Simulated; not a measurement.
# Li2TaO2: from a guess to a relaxed structure, part 3 of 3

Where does this trial cell of Li2TaO2 go when cell and atoms are let free?

DFT PBE, scalar-relativistic, plane waves, PAW.

**6. Full relaxation**

The end of the coarse run is made exact in the group found at a tolerance of 0.06 Å and reduced to its primitive cell.

Contents of input.yaml:

```yaml
crystal:
  lattice:
    - [-1.7815365103, 1.7815365103, 3.4996121524]
    - [1.7815365103, -1.7815365103, 3.4996121524]
    - [1.7815365103, 1.7815365103, -3.4996121524]
  atoms:
    - { symbol: Li, position: [0.3416567587, 0.3416567587, 0.0] }
    - { symbol: Li, position: [0.6583432413, 0.6583432413, 0.0] }
    - { symbol: Ta, position: [0.0, 0.0, 0.0] }
    - { symbol: O, position: [0.75, 0.25, 0.5] }
    - { symbol: O, position: [0.25, 0.75, 0.5] }
basis:
  ecutwfc: 420
kpoints:
  mp_grid: { grid: [14, 14, 14] }
hamiltonian:
  xc: pbe
scf:
  occupations: { method: gaussian, width: 0.1 }
output:
  forces: true
  stress: true
  eigenvalues: true
  write_density: true
  write_potential: true
  elf: true
  volumetric_format: npy
relax:
  adjacent_minimum: "off"
  f_tol: 0.01
  max_steps: 80
  cell: { stress_tol: 0.05 }
```

Run with:

```bash
> dft run input.yaml --threads 1 --pin off --max-ram 2560MiB --backend cpu --events-out ev --progress --plain --runs-dir out
```

Standard output:

```text
Warning: RAYON_NUM_THREADS=1 ignored (pool sized by the plan → 1); use --threads N
Engine: dft, aarch64-unknown-linux-gnu
Pseudopotentials: kind: paw
Pseudopotential: Li, paw, valence charge 3, recommended cutoff 420 eV (normal), Li.paw
Pseudopotential: Ta, paw, valence charge 13, recommended cutoff 420 eV (normal), Ta.paw
Pseudopotential: O, paw, valence charge 6, recommended cutoff 420 eV (normal), O.paw
Functional definition: PBE
  parameter kappa = 0.804
  parameter beta = 0.06672455060314922
  exchange = pbe_x(kappa = kappa, mu = beta*pi^2/3)
  correlation = pbe_c(beta = beta)
Crystal: 5 atoms, lattice volume = 44.429 Å³
Basis set: ecut = 420 eV, 851 PW (Γ), exchange–correlation on 60×60×60 points (8 copies of the dense FFT grid, shifted against one another)
Bands: 21, of which v1, the nominal top of the filled ones, is band 16 counted from 1 (15 counted from 0)
Symmetry: 16 space group operations
Space group: I4/mmm (ITA 139), of the structure as read, at distance tolerance 3.5e-5 Å
k-points: 244 of 2744
Non-local potential: Li, projectors of the file, l = 0: 3, l = 1: 2, l = 2: 1
Non-local potential: Ta, projectors of the file, l = 0: 3, l = 1: 2, l = 2: 2, l = 3: 1
Non-local potential: O, projectors of the file, l = 0: 2, l = 1: 2, l = 2: 1
PAW form: soft (Blöchl's): semilocal exchange-correlation on the pseudo side does not see the compensation charge
PAW one-centre angular grid: Li, 110 points (default); XC on 64 Gauss nodes
PAW one-centre angular grid: Ta, 590 points (default); XC on 64 Gauss nodes
PAW one-centre angular grid: O, 110 points (default); XC on 64 Gauss nodes
Initial density: superposition of atomic densities (neutral atoms: chi_scale 0, normalization atom), corrected by the library's trained network
Initial wavefunctions: pseudopotential atomic-orbital guess
Functional: x = pbe(κ = 0.804, μ = 0.2195149727645171), c = pbe(β = 0.06672455060314922)
SCF iter   1: F=—  HF=-11476.030464 eV  |F-HF|=—  |Δ(HF+E_count)|=         —  Δρ=9.95e-3  dr2=2.93e-2  ethr=1.77e-3  ⟨swp⟩=6.0  Hψ=25054  notcnv=0
preconditioner: auto → Kerker (q_TF=auto, 2.569 Å⁻¹)  [metal: Δε(μ)=0.008 eV  Ē_g=10.369 eV  σ=0.100 eV  W_gap=0.05  n_scr=14 (ndim 8)  ℏωp=24.3 eV  f_vac=0.000  D(μ)=2.12/eV (n_scr^D=14)]
SCF iter   2: F=—  HF=-11476.028312 eV  |F-HF|=—  |Δ(HF+E_count)|=   2.15e-3  Δρ=5.86e-3  dr2=1.15e-2  ethr=9.46e-5  ⟨swp⟩=1.0  Hψ=7076  notcnv=0
SCF iter   3: F=—  HF=-11476.026523 eV  |F-HF|=—  |Δ(HF+E_count)|=   1.79e-3  Δρ=8.27e-4  dr2=5.18e-4  ethr=3.71e-5  ⟨swp⟩=2.0  Hψ=5887  notcnv=0
SCF iter   4: F=—  HF=-11476.026379 eV  |F-HF|=—  |Δ(HF+E_count)|=   1.44e-4  Δρ=2.86e-4  dr2=4.24e-5  ethr=1.67e-6  ⟨swp⟩=2.1  Hψ=6688  notcnv=0
SCF iter   5: F=—  HF=-11476.026317 eV  |F-HF|=—  |Δ(HF+E_count)|=   6.18e-5  Δρ=4.55e-5  dr2=5.64e-7  ethr=1.37e-7  ⟨swp⟩=2.5  Hψ=7564  notcnv=0
SCF iter   6: F=-11476.026318 eV  HF=-11476.026318 eV  |F-HF|=1.78e-9  |Δ(HF+E_count)|=   2.97e-7  Δρ=8.79e-6  dr2=2.87e-8  ethr=3.23e-10  ⟨swp⟩=11.4  Hψ=33951  notcnv=0
SCF 1 converged in 6 iterations: F = -11476.026318 eV  dr2 = 2.87e-8
relax step   1: F+E_penalty+E_count = -11476.02631751 eV  Δ(F+E_penalty+E_count) = +0.000e0 eV  max|allowed force component| = 5.603e-3 eV/Å  Δτ_max = 0.0000 Å  P = -0.080 GPa  Ω = 44.429 Å³  (6 SCF iters, dr2 threshold 1.00e-7 eV, accepted)
Crystal: 5 atoms, lattice volume = 44.416 Å³
Initial density: handed on by an earlier stage of this run
Initial wavefunctions: those handed on with the density
iter 1 solved again at ethr=1.24e-7 eV; its pass at ethr=3.10e-3 eV (dr2=3.84e-5 eV) is discarded
SCF iter   1: F=—  HF=-11476.026500 eV  |F-HF|=—  |Δ(HF+E_count)|=         —  Δρ=2.97e-4  dr2=4.32e-5  ethr=1.24e-7  ⟨swp⟩=2.0  Hψ=25732  notcnv=0
preconditioner: auto → Kerker (q_TF=auto, 2.570 Å⁻¹)  [metal: Δε(μ)=0.008 eV  Ē_g=10.307 eV  σ=0.100 eV  W_gap=0.05  n_scr=14 (ndim 8)  ℏωp=24.3 eV  f_vac=0.000  D(μ)=2.09/eV (n_scr^D=14)]
SCF iter   2: F=—  HF=-11476.026437 eV  |F-HF|=—  |Δ(HF+E_count)|=   6.27e-5  Δρ=1.52e-4  dr2=1.29e-5  ethr=1.24e-7  ⟨swp⟩=1.0  Hψ=5124  notcnv=0
SCF iter   3: F=—  HF=-11476.026434 eV  |F-HF|=—  |Δ(HF+E_count)|=   3.59e-6  Δρ=2.35e-5  dr2=3.64e-7  ethr=4.15e-8  ⟨swp⟩=1.9  Hψ=5432  notcnv=0
iter 4 did not close the SCF: its close was put off for the readings that it lacked (scf_convergence_deferred on its scf_iter line)
SCF iter   4: F=-11476.026434 eV  HF=-11476.026434 eV  |F-HF|=1.34e-8  |Δ(HF+E_count)|=   1.18e-7  Δρ=7.57e-6  dr2=3.00e-8  ethr=1.18e-9  ⟨swp⟩=1.9  Hψ=5462  notcnv=0
iter 5 did not close the SCF: its close was put off for the readings that it lacked (scf_convergence_deferred on its scf_iter line)
SCF iter   5: F=-11476.026434 eV  HF=-11476.026434 eV  |F-HF|=1.96e-9  |Δ(HF+E_count)|=   4.12e-9  Δρ=2.14e-6  dr2=2.88e-9  ethr=9.68e-11  ⟨swp⟩=2.1  Hψ=6948  notcnv=0
SCF iter   6: F=-11476.026434 eV  HF=-11476.026434 eV  |F-HF|=1.33e-10  |Δ(HF+E_count)|=  6.60e-10  Δρ=5.30e-7  dr2=2.12e-10  ethr=9.29e-12  ⟨swp⟩=4.6  Hψ=25955  notcnv=0
SCF 2 converged in 6 iterations: F = -11476.026434 eV  dr2 = 2.12e-10
relax step   2: F+E_penalty+E_count = -11476.02643370 eV  Δ(F+E_penalty+E_count) = -1.162e-4 eV  max|allowed force component| = 6.706e-3 eV/Å  Δτ_max = 0.0005 Å  P = -0.022 GPa  Ω = 44.416 Å³  energy of the carried Pulay correction = +7.391e-5 eV  (6 SCF iters, dr2 threshold 1.15e-7 eV, accepted)
Initial wavefunctions: pseudopotential atomic-orbital guess (no wavefunctions were taken with the density)
iter 1 solved again at ethr=7.48e-9 eV; its pass at ethr=3.10e-3 eV (dr2=2.32e-6 eV) is discarded
SCF iter   1: F=—  HF=-11476.026418 eV  |F-HF|=—  |Δ(HF+E_count)|=         —  Δρ=6.40e-6  dr2=2.63e-9  ethr=7.48e-9  ⟨swp⟩=3.4  Hψ=39333  notcnv=0
preconditioner: auto → Kerker (q_TF=auto, 2.570 Å⁻¹)  [metal: Δε(μ)=0.008 eV  Ē_g=10.306 eV  σ=0.100 eV  W_gap=0.05  n_scr=14 (ndim 8)  ℏωp=24.3 eV  f_vac=0.000  D(μ)=2.09/eV (n_scr^D=14)]
SCF iter   2: F=—  HF=-11476.026363 eV  |F-HF|=—  |Δ(HF+E_count)|=   5.50e-5  Δρ=3.43e-6  dr2=6.79e-10  ethr=8.47e-12  ⟨swp⟩=2.4  Hψ=9233  notcnv=0
SCF iter   3: F=—  HF=-11476.026363 eV  |F-HF|=—  |Δ(HF+E_count)|=   1.92e-9  Δρ=1.03e-6  dr2=7.32e-11  ethr=2.19e-12  ⟨swp⟩=2.0  Hψ=7093  notcnv=0
iter 4 did not close the SCF: its close was put off for the readings that it lacked (scf_convergence_deferred on its scf_iter line)
SCF iter   4: F=-11476.026363 eV  HF=-11476.026363 eV  |F-HF|=5.46e-12  |Δ(HF+E_count)|=  2.18e-10  Δρ=1.35e-7  dr2=5.02e-12  ethr=1.00e-12  ⟨swp⟩=1.0  Hψ=5124  notcnv=0
iter 5 did not close the SCF: its close was put off for the readings that it lacked (scf_convergence_deferred on its scf_iter line)
SCF iter   5: F=-11476.026363 eV  HF=-11476.026363 eV  |F-HF|=0.00e0  |Δ(HF+E_count)|=  1.82e-12  Δρ=3.76e-8  dr2=8.96e-13  ethr=1.00e-12  ⟨swp⟩=1.0  Hψ=5124  notcnv=0
iter 6 did not close the SCF: its close was put off for the readings that it lacked (scf_convergence_deferred on its scf_iter line)
SCF iter   6: F=-11476.026363 eV  HF=-11476.026363 eV  |F-HF|=7.28e-12  |Δ(HF+E_count)|=  1.82e-12  Δρ=6.05e-9  dr2=1.26e-14  ethr=1.00e-12  ⟨swp⟩=1.0  Hψ=5124  notcnv=0
iter 7 did not close the SCF: its close was put off for the readings that it lacked (scf_convergence_deferred on its scf_iter line)
SCF iter   7: F=-11476.026363 eV  HF=-11476.026363 eV  |F-HF|=1.82e-12  |Δ(HF+E_count)|=  3.64e-12  Δρ=1.46e-9  dr2=6.30e-16  ethr=1.00e-12  ⟨swp⟩=1.0  Hψ=5124  notcnv=0
SCF iter   8: F=-11476.026363 eV  HF=-11476.026363 eV  |F-HF|=0.00e0  |Δ(HF+E_count)|=  5.46e-12  Δρ=2.62e-10  dr2=2.47e-17  ethr=1.00e-12  ⟨swp⟩=2.0  Hψ=12966  notcnv=0
SCF 3 converged in 8 iterations: F = -11476.026363 eV  dr2 = 2.47e-17
relax step   3: F+E_penalty+E_count = -11476.02636303 eV  Δ(F+E_penalty+E_count) = +7.067e-5 eV  max|allowed force component| = 6.716e-3 eV/Å  Δτ_max = 0.0000 Å  P = -0.025 GPa  Ω = 44.416 Å³  stress off target by 4.34e-2 GPa  SCF on the basis re-selected at this cell (its energy is not comparable with the rows above)  (8 SCF iters)
basis re-selected at this cell: Δ(F+E_penalty+E_count) = +7.067e-5 eV, ΔP = -0.003 GPa vs the last step (what re-selecting the basis moved, of the pressure what is left beyond the Pulay correction that the steps carried, after the strain that the cell walked since its last selection, with what the two solves' SCF thresholds leave and, on support functions, any second-order correction that the steps lacked; it is no measure of the basis error at this ecutwfc). This SCF's stress stands 4.34e-2 GPa from its target on what of the cell is left free (relax.cell.stress_tol is 5.00e-2 GPa) and its largest allowed force component is 6.72e-3 eV/Å (relax.f_tol is 1.00e-2 eV/Å): within both
SCF converged after 8 iterations
Free energy (F): -11476.026363 eV
Harris-Foulkes:  -11476.026363 eV  (|F-HF|=0.00e0)
Internal energy: -11476.015889 eV  (E = F + TS)
E sigma→0 (E₀):  -11476.021126 eV
Entropy (-TS):   -0.010474 eV (-2.095 meV/atom)
Fermi energy:    13.296544 eV
--- Per-component energies (eV) ---
  E_band       = -268.093277
  E_kinetic    = 764.919523
  E_local      = -1327.686211  (includes V_loc(G=0)·N_el)
  E_nonlocal   = 44.064638
  E_hartree    = 440.527526
  E_xc         = -389.083980
  E_vxc        = -422.311629  (∫ρ·V_xc dr)
  E_paw        = -8753.723836  (= ΣΔE_a)
  E_vpaw       = -208.139441  (= ΣTr[D̂ρ^β])
  E_aug_tail   = 0.004791  (compensation charges beyond the density's cutoff)
  E_ewald      = -2255.038340
  E_smearing   = -0.010474  (= −TS)
  E_closure    = -0.000000  (closes the sum)
  Σ components = -11476.026363   (vs F -11476.026363, Δ=0.00e0)
--- Forces (eV/Å), atoms counted from 1 ---
  atom   1  Li     0.00000000     0.00000000    -0.00671632
  atom   2  Li     0.00000000     0.00000000     0.00671632
  atom   3  Ta     0.00000000     0.00000000    -0.00000000
  atom   4  O      0.00000000     0.00000000     0.00000000
  atom   5  O      0.00000000     0.00000000     0.00000000
  max |Σ_I F_I| component: 3.47e-18 eV/Å
--- Stress (GPa, compression-positive) ---
       -0.015106      -0.000000       0.000000
       -0.000000      -0.015106       0.000000
        0.000000      -0.000000      -0.043365
  P = ⅓ Tr σ = -0.0245 GPa (-0.245 kbar)
--- Band table (eV; the first three rows and the last of 244) ---
  k-point 0: bands = ["-56.0697", "-32.1384", "-32.0042", "-22.6885", "-22.3937", "-22.3937", "-6.9973", "-4.9098", "5.9551", "5.9551", "7.2289", "8.0583", "9.5367", "10.3357", "10.3357", "14.1158", "14.5669", "15.6592", "16.3365", "16.3365", "19.6928"]
  k-point 1: bands = ["-56.0695", "-32.1368", "-32.0053", "-22.6880", "-22.3983", "-22.3978", "-6.9552", "-4.9838", "5.9882", "6.1577", "7.2373", "8.0320", "9.6770", "9.9619", "10.3709", "13.9859", "14.7691", "15.6442", "16.2900", "16.3160", "19.5243"]
  k-point 2: bands = ["-56.0688", "-32.1323", "-32.0086", "-22.6867", "-22.4113", "-22.4091", "-6.8339", "-5.1817", "6.0814", "6.7340", "7.2658", "7.9555", "9.0622", "10.1210", "10.4621", "13.5390", "15.2443", "15.6185", "16.1488", "16.2789", "19.3139"]
  k-point 243: bands = ["-56.0691", "-32.0830", "-32.0665", "-22.7175", "-22.4003", "-22.4003", "-6.5555", "-5.0769", "4.8993", "6.6488", "6.6488", "9.4369", "9.9317", "9.9317", "12.1621", "12.5945", "14.3664", "14.5031", "14.5031", "15.9248", "21.6586"]
--- Relaxed structure (2 steps of the walk, 2 accepted, 1 SCFs on fresh bases) ---
  F+E_penalty+E_count = -11476.02636303 eV   max|allowed force component| = 6.716e-3 eV/Å   (the final SCF, on the basis selected at the relaxed cell)
  cell:  # Å, volume = 44.4159 Å³
    - [-1.7806789632276672, 1.7806789632276672, 3.5019279322735146]
    - [1.7806789632276672, -1.7806789632276672, 3.5019279322735146]
    - [1.7806789632276672, 1.7806789632276672, -3.5019279322735146]
  atoms:
    - { symbol: Li, position: [0.3417322272223585, 0.3417322272223585, -1.4834882835723289e-36] }
    - { symbol: Li, position: [0.6582677727776415, 0.6582677727776415, -1.3525648871739712e-35] }
    - { symbol: Ta, position: [-8.445702686155767e-37, -6.756562148924613e-36, -7.60113241754019e-36] }
    - { symbol: O, position: [0.75, 0.25, 0.5] }
    - { symbol: O, position: [0.25, 0.75, 0.5] }
```

Wall time 38 s (1 thread of Arm Neoverse V2, shared host); peak memory 0.48 GiB.

The steps of the relaxation:

| step | E - E(step 1) (eV/cell) | largest force component (eV/Å) | pressure (GPa) | volume (Å³) |
| --- | --- | --- | --- | --- |
| 1 | 0.0000 | 0.0056 | -0.08 | 44.43 |
| 2 | -0.0001 | 0.0067 | -0.02 | 44.42 |
| 3 | 0.0000 | 0.0067 | -0.02 | 44.42 |

Step 1 is the start. Step 3 repeats the geometry before it on a plane-wave basis chosen anew for that cell, so its energy need not be comparable with the rows above.

Lengths and angles in the start's conventional setting:

|  | before | after | change |
| --- | --- | --- | --- |
| a (Å) | 3.563 | 3.561 | 0.0 % |
| b (Å) | 3.563 | 3.561 | 0.0 % |
| c (Å) | 6.999 | 7.004 | +0.1 % |
| volume (Å³/atom) | 8.89 | 8.88 | 0.0 % |
| shortest distance (Å) | 1.894 | 1.893 | 0.0 % |
| space group (0.01 Å) | I4/mmm | I4/mmm | same |

Forces and stress were held to the start's 16 operations: a distortion of lower symmetry was not tested.

Axes a, b and c in the maps are those of this run's conventional cell (a, b, c = 3.561, 3.561, 7.004 Å).

Density in a lattice plane of the grid's cell (edges 3.56 and 7.00 Å, at 0.000 of the third edge), which holds Li and Ta and O.

Ten even steps from ' ' (0.11 e/Å³) to '@' (8.39 e/Å³):
```
++==::              ::==
--::                  ::
          ......        
        ..==++==..      
        ::**@@**::      
++::    ..--++--..    ::
@@++      ......      ++
--..                  ..
                        
                        
                        
--..                  ..
@@++      ......      ++
++::    ..--++--..    ::
        ::**@@**::      
        ..==++==..      
          ......        
--::                  ::
++==::              ::==
--====..          ..====
```
Columns run along the first of these edges and rows up along the second, over one cell in 12 and 20 even steps from the bottom left corner. Atoms in the plane (fractional): Li at (0.00, 0.34), Li at (0.00, 0.66), Ta at (0.00, 0.00), O at (0.50, 0.75), O at (0.50, 0.25).

ELF in the same plane.

Values, 12 rows by 6 columns:
```
0.80 0.43 0.11 0.26 0.11 0.44
0.25 0.14 0.75 0.77 0.75 0.15
0.05 0.13 0.84 0.24 0.84 0.14
0.96 0.06 0.69 0.77 0.69 0.06
0.31 0.03 0.21 0.26 0.21 0.04
0.22 0.42 0.37 0.23 0.37 0.42
0.31 0.04 0.21 0.26 0.21 0.03
0.96 0.06 0.69 0.77 0.69 0.06
0.05 0.14 0.84 0.24 0.84 0.13
0.25 0.15 0.75 0.77 0.75 0.14
0.80 0.44 0.11 0.26 0.11 0.43
0.00 0.71 0.14 0.23 0.14 0.71
```
Columns run along the first of these edges and rows up along the second, over one cell in 6 and 12 even steps from the bottom left corner. Atoms in the plane (fractional): Li at (0.00, 0.34), Li at (0.00, 0.66), Ta at (0.00, 0.00), O at (0.50, 0.75), O at (0.50, 0.25).

Both are smooth fields of the valence electrons: close to the nuclei they are not physical.

Outside the cores ELF peaks at 0.85 beside O, off the lines to its neighbours, 0.6 Å from O; 0.57 between the atoms, 1.4 Å from Li.

**7. What came out**

The summary covers parts 1 to 3. Changes of volume or cell count from the first structure of part 1.

| quantity | value |
| --- | --- |
| symmetry at the end (tolerance 0.05 Å) | space group I4/mmm (No. 139) |
| conventional cell | a = 3.561 Å, b = 3.561 Å, c = 7.004 Å, α = 90.00°, β = 90.00°, γ = 90.00° |
| volume | 8.88 Å³/atom |
| energy over the elements (uncorrected; H, N, O, F and Cl as molecules) | -0.89 eV/atom |
| gap on the mesh | none (metal) |

**Reading.** The space group I4/mmm (No. 139) is kept, and the volume per atom shrinks by 16.3 % from the first guess. It lies below the elements, which doesn't yet make it stable: competing phases were not computed in this session. No finished test with a distortion of lower symmetry is shown, so the end may be a saddle point. The runs treat Ta without spin-orbit coupling. Some metallic runs here have no spin polarisation while others do, so their energies compare only roughly. Other magnetic orders were not searched.
